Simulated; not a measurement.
# InAs (Cmcm): the structure under pressure, part 3 of 4

The task, for InAs (Cmcm): follow the structure under pressure.

DFT PBE, scalar-relativistic, plane waves, PAW.

### 4 Cell and atoms relaxed at 8 GPa

It takes the final geometry of step 3.

input.yaml

```yaml
crystal:
  lattice:
    - [2.7279768123, -2.746447533, 0.0]
    - [2.7279768123, 2.746447533, 0.0]
    - [0.0, 0.0, 5.4044445534]
  atoms:
    - { symbol: In, position: [0.2845429727, 0.7154570273, 0.25] }
    - { symbol: In, position: [0.7154570273, 0.2845429727, 0.75] }
    - { symbol: As, position: [0.782375085, 0.217624915, 0.25] }
    - { symbol: As, position: [0.217624915, 0.782375085, 0.75] }
scf:
  occupations: { method: gaussian, width: 0.1 }
output:
  forces: true
  stress: true
  eigenvalues: true
hamiltonian:
  xc: pbe
basis:
  ecutwfc: 500
kpoints:
  mp_grid: { grid: [14, 14, 12] }
relax:
  f_tol: 0.005
  max_steps: 60
  cell: { stress_tol: 0.05, p_target: 8 }
```

Run with:

```sh
$ dft run input.yaml --threads 2 --pin off --max-ram 6144MiB --backend cpu --events-out ev --progress --plain --runs-dir out
```

The program printed:

```text
Warning: RAYON_NUM_THREADS=2 ignored (pool sized by the plan → 2); use --threads N
Engine: dft, aarch64-unknown-linux-gnu
Pseudopotentials: kind: paw
Pseudopotential: In, paw, valence charge 13, recommended cutoff 420 eV (normal), In.paw
Pseudopotential: As, paw, valence charge 15, recommended cutoff 420 eV (normal), As.paw
Functional definition: PBE
  parameter kappa = 0.804
  parameter beta = 0.06672455060314922
  exchange = pbe_x(kappa = kappa, mu = beta*pi^2/3)
  correlation = pbe_c(beta = beta)
Crystal: 4 atoms, lattice volume = 80.983 Å³
Basis set: ecut = 500 eV, 2017 PW (Γ), exchange–correlation on 60×60×80 points (8 copies of the dense FFT grid, shifted against one another)
Bands: 34, of which v1, the nominal top of the filled ones, is band 28 counted from 1 (27 counted from 0)
Symmetry: 8 space group operations
Space group: Cmcm (ITA 63), of the structure as read, at distance tolerance 4.3e-5 Å
k-points: 399 of 2352
Non-local potential: In, projectors of the file, l = 0: 2, l = 1: 2, l = 2: 2, l = 3: 2
Non-local potential: As, projectors of the file, l = 0: 2, l = 1: 2, l = 2: 3, l = 3: 1
PAW form: soft (Blöchl's): semilocal exchange-correlation on the pseudo side does not see the compensation charge
PAW one-centre angular grid: In, 590 points (default); XC on 64 Gauss nodes
PAW one-centre angular grid: As, 590 points (default); XC on 64 Gauss nodes
Initial density: superposition of atomic densities (neutral atoms: chi_scale 0, normalization atom), corrected by the library's trained network
Initial wavefunctions: pseudopotential atomic-orbital guess
Functional: x = pbe(κ = 0.804, μ = 0.2195149727645171), c = pbe(β = 0.06672455060314922)
SCF iter   1: F=—  HF=-20907.611702 eV  |F-HF|=—  |Δ(HF+E_count)|=         —  Δρ=2.04e-3  dr2=5.96e-3  ethr=1.77e-3  ⟨swp⟩=6.5  Hψ=56597  notcnv=0  defer=6
preconditioner: auto → Kerker (q_TF=auto, 2.566 Å⁻¹)  [metal: Δε(μ)=0.006 eV  Ē_g=14.529 eV  σ=0.100 eV  W_gap=0.03  n_scr=20 (ndim 8)  ℏωp=24.8 eV  f_vac=0.000  D(μ)=1.90/eV (n_scr^D=14)]
SCF iter   2: F=—  HF=-20907.608905 eV  |F-HF|=—  |Δ(HF+E_count)|=   2.80e-3  Δρ=1.36e-3  dr2=2.07e-3  ethr=1.06e-5  ⟨swp⟩=1.9  Hψ=19299  notcnv=0  defer=7
SCF iter   3: F=—  HF=-20907.608592 eV  |F-HF|=—  |Δ(HF+E_count)|=   3.12e-4  Δρ=5.34e-4  dr2=2.81e-4  ethr=3.69e-6  ⟨swp⟩=2.7  Hψ=19481  notcnv=0  defer=7
SCF iter   4: F=—  HF=-20907.608564 eV  |F-HF|=—  |Δ(HF+E_count)|=   2.81e-5  Δρ=2.79e-4  dr2=4.02e-5  ethr=5.01e-7  ⟨swp⟩=2.0  Hψ=16054  notcnv=0  defer=7
SCF iter   5: F=—  HF=-20907.608584 eV  |F-HF|=—  |Δ(HF+E_count)|=   1.93e-5  Δρ=7.21e-5  dr2=4.04e-6  ethr=7.18e-8  ⟨swp⟩=2.0  Hψ=20233  notcnv=0  defer=7
SCF iter   6: F=—  HF=-20907.608584 eV  |F-HF|=—  |Δ(HF+E_count)|=   1.65e-7  Δρ=2.93e-5  dr2=6.49e-7  ethr=7.21e-9  ⟨swp⟩=2.0  Hψ=18879  notcnv=0  defer=7
SCF iter   7: F=-20907.608583 eV  HF=-20907.608583 eV  |F-HF|=4.33e-8  |Δ(HF+E_count)|=   1.49e-7  Δρ=7.44e-6  dr2=3.67e-8  ethr=1.79e-10  ⟨swp⟩=6.6  Hψ=61514  notcnv=0
SCF 1 converged in 7 iterations: F = -20907.608583 eV  dr2 = 3.67e-8
relax step   1: F+E_penalty+E_count = -20907.60858333 eV  Δ(F+E_penalty+E_count) = +0.000e0 eV  max|allowed force component| = 1.521e-3 eV/Å  Δτ_max = 0.0000 Å  P = +14.007 GPa  Ω = 80.983 Å³  (7 SCF iters, dr2 threshold 1.00e-7 eV, accepted)
Crystal: 4 atoms, lattice volume = 91.898 Å³
Basis set: ecut = 500 eV, 2349 PW (Γ), exchange–correlation on 60×60×80 points (8 copies of the dense FFT grid, shifted against one another)
Initial density: handed on by an earlier stage of this run
Initial wavefunctions: those handed on with the density
iter 1 solved again at ethr=5.48e-5 eV; its pass at ethr=3.10e-3 eV (dr2=3.07e-2 eV) is discarded
SCF iter   1: F=—  HF=-20908.122141 eV  |F-HF|=—  |Δ(HF+E_count)|=         —  Δρ=6.34e-3  dr2=3.09e-2  ethr=5.48e-5  ⟨swp⟩=1.2  Hψ=78868  notcnv=0
preconditioner: auto → Kerker (q_TF=auto, 2.512 Å⁻¹)  [metal: Δε(μ)=0.001 eV  Ē_g=13.985 eV  σ=0.100 eV  W_gap=0.01  n_scr=28 (ndim 8)  ℏωp=23.2 eV  f_vac=0.001  D(μ)=2.30/eV (n_scr^D=14)]
SCF iter   2: F=—  HF=-20908.117501 eV  |F-HF|=—  |Δ(HF+E_count)|=   4.64e-3  Δρ=3.62e-3  dr2=1.07e-2  ethr=5.48e-5  ⟨swp⟩=1.0  Hψ=13567  notcnv=0
SCF iter   3: F=—  HF=-20908.116998 eV  |F-HF|=—  |Δ(HF+E_count)|=   5.04e-4  Δρ=7.07e-4  dr2=5.57e-4  ethr=1.92e-5  ⟨swp⟩=3.0  Hψ=24814  notcnv=0
SCF iter   4: F=—  HF=-20908.117166 eV  |F-HF|=—  |Δ(HF+E_count)|=   1.69e-4  Δρ=2.76e-4  dr2=8.28e-5  ethr=9.95e-7  ⟨swp⟩=2.0  Hψ=24780  notcnv=0
SCF iter   5: F=—  HF=-20908.117199 eV  |F-HF|=—  |Δ(HF+E_count)|=   3.26e-5  Δρ=1.03e-4  dr2=1.43e-5  ethr=1.48e-7  ⟨swp⟩=2.0  Hψ=24760  notcnv=0
SCF iter   6: F=—  HF=-20908.117209 eV  |F-HF|=—  |Δ(HF+E_count)|=   9.95e-6  Δρ=3.95e-5  dr2=1.92e-6  ethr=2.55e-8  ⟨swp⟩=2.0  Hψ=24789  notcnv=0
SCF iter   7: F=-20908.117210 eV  HF=-20908.117210 eV  |F-HF|=1.76e-8  |Δ(HF+E_count)|=   1.02e-6  Δρ=8.10e-6  dr2=6.31e-8  ethr=7.14e-10  ⟨swp⟩=6.6  Hψ=61272  notcnv=0
SCF 2 converged in 7 iterations: F = -20908.117210 eV  dr2 = 6.31e-8
relax step   2: F+E_penalty+E_count = -20908.11721007 eV  Δ(F+E_penalty+E_count) = -5.086e-1 eV  max|allowed force component| = 3.745e-2 eV/Å  Δτ_max = 0.0675 Å  P = +2.126 GPa  Ω = 91.898 Å³  energy of the carried Pulay correction = -7.917e-4 eV  (7 SCF iters, dr2 threshold 4.00e-7 eV, rejected (line search))
Crystal: 4 atoms, lattice volume = 85.979 Å³
Basis set: ecut = 500 eV, 2173 PW (Γ), exchange–correlation on 60×60×80 points (8 copies of the dense FFT grid, shifted against one another)
iter 1 solved again at ethr=1.16e-5 eV; its pass at ethr=3.10e-3 eV (dr2=6.51e-3 eV) is discarded
SCF iter   1: F=—  HF=-20907.942377 eV  |F-HF|=—  |Δ(HF+E_count)|=         —  Δρ=3.03e-3  dr2=6.41e-3  ethr=1.16e-5  ⟨swp⟩=2.0  Hψ=70193  notcnv=0
preconditioner: auto → Kerker (q_TF=auto, 2.540 Å⁻¹)  [metal: Δε(μ)=0.007 eV  Ē_g=14.232 eV  σ=0.100 eV  W_gap=0.04  n_scr=28 (ndim 8)  ℏωp=24.0 eV  f_vac=0.000  D(μ)=2.18/eV (n_scr^D=14)]
SCF iter   2: F=—  HF=-20907.941422 eV  |F-HF|=—  |Δ(HF+E_count)|=   9.55e-4  Δρ=1.76e-3  dr2=2.29e-3  ethr=1.14e-5  ⟨swp⟩=1.0  Hψ=13566  notcnv=0
SCF iter   3: F=—  HF=-20907.941255 eV  |F-HF|=—  |Δ(HF+E_count)|=   1.67e-4  Δρ=3.42e-4  dr2=1.20e-4  ethr=4.09e-6  ⟨swp⟩=3.0  Hψ=25167  notcnv=0
SCF iter   4: F=—  HF=-20907.941249 eV  |F-HF|=—  |Δ(HF+E_count)|=   5.82e-6  Δρ=1.72e-4  dr2=2.62e-5  ethr=2.14e-7  ⟨swp⟩=2.0  Hψ=24779  notcnv=0
SCF iter   5: F=—  HF=-20907.941269 eV  |F-HF|=—  |Δ(HF+E_count)|=   1.95e-5  Δρ=5.34e-5  dr2=3.32e-6  ethr=4.68e-8  ⟨swp⟩=2.0  Hψ=24551  notcnv=0
SCF iter   6: F=—  HF=-20907.941270 eV  |F-HF|=—  |Δ(HF+E_count)|=   1.09e-6  Δρ=1.69e-5  dr2=3.32e-7  ethr=5.92e-9  ⟨swp⟩=2.0  Hψ=16912  notcnv=0
SCF iter   7: F=—  HF=-20907.941270 eV  |F-HF|=—  |Δ(HF+E_count)|=   1.69e-7  Δρ=3.86e-6  dr2=1.08e-8  ethr=5.94e-10  ⟨swp⟩=2.0  Hψ=19572  notcnv=0
SCF iter   8: F=—  HF=-20907.941270 eV  |F-HF|=—  |Δ(HF+E_count)|=   3.96e-9  Δρ=8.32e-7  dr2=4.74e-10  ethr=1.93e-11  ⟨swp⟩=2.0  Hψ=20771  notcnv=0
SCF iter   9: F=-20907.941270 eV  HF=-20907.941270 eV  |F-HF|=0.00e0  |Δ(HF+E_count)|=  2.55e-11  Δρ=2.47e-7  dr2=3.98e-11  ethr=1.00e-12  ⟨swp⟩=3.5  Hψ=57894  notcnv=0
SCF 3 converged in 9 iterations: F = -20907.941270 eV  dr2 = 3.98e-11
relax step   3: F+E_penalty+E_count = -20907.94126986 eV  Δ(F+E_penalty+E_count) = -3.327e-1 eV  max|allowed force component| = 2.591e-2 eV/Å  Δτ_max = 0.0352 Å  P = +7.590 GPa  Ω = 85.979 Å³  energy of the carried Pulay correction = -3.752e-4 eV  (9 SCF iters, accepted)
[... 11 lines left out ...]
relax step   4: F+E_penalty+E_count = -20907.93520022 eV  Δ(F+E_penalty+E_count) = +6.070e-3 eV  max|allowed force component| = 1.696e-2 eV/Å  Δτ_max = 0.0444 Å  P = +7.916 GPa  Ω = 85.780 Å³  energy of the carried Pulay correction = -3.605e-4 eV  (6 SCF iters, dr2 threshold 4.00e-7 eV, accepted)
[... 11 lines left out ...]
relax step   5: F+E_penalty+E_count = -20907.94036352 eV  Δ(F+E_penalty+E_count) = -5.163e-3 eV  max|allowed force component| = 1.452e-2 eV/Å  Δτ_max = 0.1491 Å  P = +7.942 GPa  Ω = 85.867 Å³  energy of the carried Pulay correction = -3.663e-4 eV  (7 SCF iters, dr2 threshold 2.64e-7 eV, accepted)
[... 9 lines left out ...]
relax step   6: F+E_penalty+E_count = -20907.94062140 eV  Δ(F+E_penalty+E_count) = -2.579e-4 eV  max|allowed force component| = 2.559e-3 eV/Å  Δτ_max = 0.0220 Å  P = +7.997 GPa  Ω = 85.809 Å³  energy of the carried Pulay correction = -3.625e-4 eV  (5 SCF iters, dr2 threshold 4.00e-7 eV, accepted)
[... 13 lines left out ...]
relax step   7: F+E_penalty+E_count = -20907.93897683 eV  Δ(F+E_penalty+E_count) = +1.645e-3 eV  max|allowed force component| = 3.974e-3 eV/Å  Δτ_max = 0.0108 Å  P = +8.038 GPa  Ω = 85.775 Å³  energy of the carried Pulay correction = -3.600e-4 eV  (9 SCF iters, accepted)
[... 9 lines left out ...]
relax step   8: F+E_penalty+E_count = -20907.94016943 eV  Δ(F+E_penalty+E_count) = -1.193e-3 eV  max|allowed force component| = 5.911e-4 eV/Å  Δτ_max = 0.0032 Å  P = +8.010 GPa  Ω = 85.798 Å³  energy of the carried Pulay correction = -3.617e-4 eV  (5 SCF iters, dr2 threshold 6.31e-9 eV, accepted)
Basis set: ecut = 500 eV, 2173 PW (Γ), exchange–correlation on 60×60×90 points (8 copies of the dense FFT grid, shifted against one another)
Initial wavefunctions: pseudopotential atomic-orbital guess (no wavefunctions were taken with the density)
iter 1 solved again at ethr=1.86e-7 eV; its pass at ethr=3.10e-3 eV (dr2=1.04e-4 eV) is discarded
SCF iter   1: F=—  HF=-20907.940589 eV  |F-HF|=—  |Δ(HF+E_count)|=         —  Δρ=5.26e-5  dr2=1.80e-7  ethr=1.86e-7  ⟨swp⟩=2.3  Hψ=84439  notcnv=0
SCF iter   2: F=—  HF=-20907.940611 eV  |F-HF|=—  |Δ(HF+E_count)|=   2.29e-5  Δρ=2.73e-5  dr2=5.94e-8  ethr=3.22e-10  ⟨swp⟩=2.0  Hψ=24820  notcnv=0
SCF iter   3: F=—  HF=-20907.940614 eV  |F-HF|=—  |Δ(HF+E_count)|=   2.78e-6  Δρ=6.63e-6  dr2=6.61e-9  ethr=1.06e-10  ⟨swp⟩=2.0  Hψ=16987  notcnv=0
SCF iter   4: F=—  HF=-20907.940614 eV  |F-HF|=—  |Δ(HF+E_count)|=   1.24e-7  Δρ=7.77e-7  dr2=2.97e-10  ethr=1.18e-11  ⟨swp⟩=2.0  Hψ=24775  notcnv=0
SCF iter   5: F=—  HF=-20907.940614 eV  |F-HF|=—  |Δ(HF+E_count)|=  8.48e-10  Δρ=4.31e-7  dr2=5.91e-11  ethr=1.00e-12  ⟨swp⟩=5.5  Hψ=55012  notcnv=0
SCF iter   6: F=-20907.940614 eV  HF=-20907.940614 eV  |F-HF|=0.00e0  |Δ(HF+E_count)|=  7.97e-10  Δρ=7.01e-8  dr2=3.33e-12  ethr=1.00e-12  ⟨swp⟩=4.0  Hψ=40522  notcnv=0
SCF 9 converged in 6 iterations: F = -20907.940614 eV  dr2 = 3.33e-12
relax step   9: F+E_penalty+E_count = -20907.94061439 eV  Δ(F+E_penalty+E_count) = -4.450e-4 eV  max|allowed force component| = 6.156e-4 eV/Å  Δτ_max = 0.0000 Å  P = +8.016 GPa  Ω = 85.798 Å³  stress off target by 2.06e-2 GPa  SCF on the basis re-selected at this cell (its energy is not comparable with the rows above)  (6 SCF iters)
basis re-selected at this cell: Δ(F+E_penalty+E_count) = -4.450e-4 eV, ΔP = +0.005 GPa vs the last step (what re-selecting the basis moved, of the pressure what is left beyond the Pulay correction that the steps carried, after the strain that the cell walked since its last selection, with what the two solves' SCF thresholds leave and, on support functions, any second-order correction that the steps lacked; it is no measure of the basis error at this ecutwfc). The dense FFT grid was sized anew with the basis: this SCF ran on 30×30×45 points, the steps before it on 30×30×40, so part of this shift can come from that change (see relax.cell in the input reference). This SCF's stress stands 2.06e-2 GPa from its target on what of the cell is left free (relax.cell.stress_tol is 5.00e-2 GPa) and its largest allowed force component is 6.16e-4 eV/Å (relax.f_tol is 5.00e-3 eV/Å): within both
SCF converged after 6 iterations
Free energy (F): -20907.940614 eV
Harris-Foulkes:  -20907.940614 eV  (|F-HF|=0.00e0)
Internal energy: -20907.929683 eV  (E = F + TS)
E sigma→0 (E₀):  -20907.935149 eV
Entropy (-TS):   -0.010932 eV (-2.733 meV/atom)
Fermi energy:    11.443545 eV
--- Per-component energies (eV) ---
  E_band       = -431.843405
  E_kinetic    = 696.562961
  E_local      = -5268.812942  (includes V_loc(G=0)·N_el)
  E_nonlocal   = -606.928766
  E_hartree    = 2624.889741
  E_xc         = -591.606263
  E_vxc        = -360.627758  (∫ρ·V_xc dr)
  E_paw        = -11979.753827  (= ΣΔE_a)
  E_vpaw       = -141.816366  (= ΣTr[D̂ρ^β])
  E_aug_tail   = 0.000001  (compensation charges beyond the density's cutoff)
  E_ewald      = -5782.280587
  E_smearing   = -0.010932  (= −TS)
  E_closure    = 0.000000  (closes the sum)
  Σ components = -20907.940614   (vs F -20907.940614, Δ=0.00e0)
--- Forces (eV/Å), atoms counted from 1 ---
  atom   1  In     0.00000000    -0.00061564     0.00000000
  atom   2  In     0.00000000     0.00061564     0.00000000
  atom   3  As     0.00000000     0.00046338     0.00000000
  atom   4  As     0.00000000    -0.00046338     0.00000000
  max |Σ_I F_I| component: 5.42e-20 eV/Å
--- Stress (GPa, compression-positive) ---
        8.019739       0.000000       0.000000
        0.000000       8.006821       0.000000
        0.000000       0.000000       8.020613
  P = ⅓ Tr σ = 8.0157 GPa (80.157 kbar)
--- Band table (eV; the first three rows and the last of 399) ---
  k-point 0: bands = ["-23.7306", "-23.7300", "-23.7279", "-23.7268", "-23.7204", "-23.7204", "-23.7196", "-23.7188", "-23.7181", "-23.7181", "-3.4067", "-3.0423", "-3.0131", "-3.0116", "-2.9891", "-2.9890", "-2.9881", "-2.9656", "-2.8781", "-2.8781", "-1.3975", "1.7960", "6.1080", "8.6236", "8.8836", "8.8846", "11.1908", "11.1951", "11.1959", "11.5654", "15.1670", "18.7504", "18.7509", "18.7540"]
  k-point 1: bands = ["-23.7306", "-23.7300", "-23.7279", "-23.7269", "-23.7204", "-23.7204", "-23.7196", "-23.7189", "-23.7181", "-23.7181", "-3.3986", "-3.0414", "-3.0164", "-3.0109", "-2.9890", "-2.9874", "-2.9874", "-2.9664", "-2.8802", "-2.8802", "-1.3686", "1.6794", "6.2164", "8.7255", "8.9150", "8.9161", "10.5969", "11.1430", "11.1439", "12.2275", "15.1952", "18.4808", "18.6891", "18.6891"]
  k-point 2: bands = ["-23.7305", "-23.7299", "-23.7278", "-23.7269", "-23.7203", "-23.7202", "-23.7195", "-23.7189", "-23.7182", "-23.7182", "-3.3748", "-3.0387", "-3.0277", "-3.0086", "-2.9917", "-2.9826", "-2.9825", "-2.9687", "-2.8865", "-2.8865", "-1.2805", "1.3740", "6.4879", "9.0082", "9.0092", "9.0412", "9.9226", "10.9944", "10.9954", "13.0939", "15.2799", "17.7149", "17.9757", "18.6294"]
  k-point 398: bands = ["-23.7289", "-23.7289", "-23.7281", "-23.7281", "-23.7196", "-23.7196", "-23.7196", "-23.7196", "-23.7165", "-23.7165", "-3.3017", "-3.3017", "-3.0293", "-3.0293", "-2.9670", "-2.9670", "-2.9670", "-2.9670", "-2.8773", "-2.8773", "1.7915", "1.7915", "6.3955", "6.3955", "7.2353", "7.2353", "7.2353", "7.2353", "14.0372", "14.0372", "15.8367", "15.8367", "18.4438", "18.4438"]
--- Relaxed structure (8 steps of the walk, 7 accepted, 1 SCFs on fresh bases) ---
  F+E_penalty+E_count = -20907.94061439 eV   max|allowed force component| = 6.156e-4 eV/Å   (the final SCF, on the basis selected at the relaxed cell)
  cell:  # Å, volume = 85.7983 Å³
    - [2.7785128784600714, -2.7787521464040474, 0.0]
    - [2.7785128784600714, 2.7787521464040474, 0.0]
    - [0.0, 0.0, 5.556308652540081]
  atoms:
    - { symbol: In, position: [0.249870445142729, 0.7501295548572713, 0.25] }
    - { symbol: In, position: [0.7501295548572713, 0.249870445142729, 0.75] }
    - { symbol: As, position: [0.7499006639574008, 0.25009933604259893, 0.25] }
    - { symbol: As, position: [0.25009933604259893, 0.7499006639574008, 0.75] }
```

Run time: 6.9 min. Hardware: 2 threads of Arm Neoverse V1, shared host; peak memory 1.2 GiB.

The steps of the relaxation:

```csv
step,E - E(step 1) (eV/cell),largest force component (eV/Å),pressure (GPa),volume (Å³)
1,0.0000,0.0015,14.01,80.98
2,-0.5086,0.0374,2.13,91.90
3,-0.3327,0.0259,7.59,85.98
4,-0.3266,0.0170,7.92,85.78
5,-0.3318,0.0145,7.94,85.87
6,-0.3320,0.0026,8.00,85.81
7,-0.3304,0.0040,8.04,85.77
8,-0.3316,0.0006,8.01,85.80
9,-0.3320,0.0006,8.02,85.80
```

Step 1 is the start. Step 9 repeats the geometry before it on a plane-wave basis chosen anew for that cell, so its energy need not be comparable with the rows above. Step 2 was tried and not accepted.

Lengths and angles in the start's conventional setting:

«Before» is this run's own start.

|  | before | after | change |
| --- | --- | --- | --- |
| a (Å) | 5.456 | 5.557 | +1.9 % |
| b (Å) | 5.493 | 5.558 | +1.2 % |
| c (Å) | 5.404 | 5.556 | +2.8 % |
| volume (Å³/atom) | 20.25 | 21.45 | +5.9 % |
| shortest distance (Å) | 2.727 | 2.778 | +1.9 % |
| space group (0.01 Å) | Cmcm | Fm-3m | changed |

The run keeps the 8 symmetry operations of the start, so it could not have lowered the symmetry.

(Continued in part 4 of 4.)
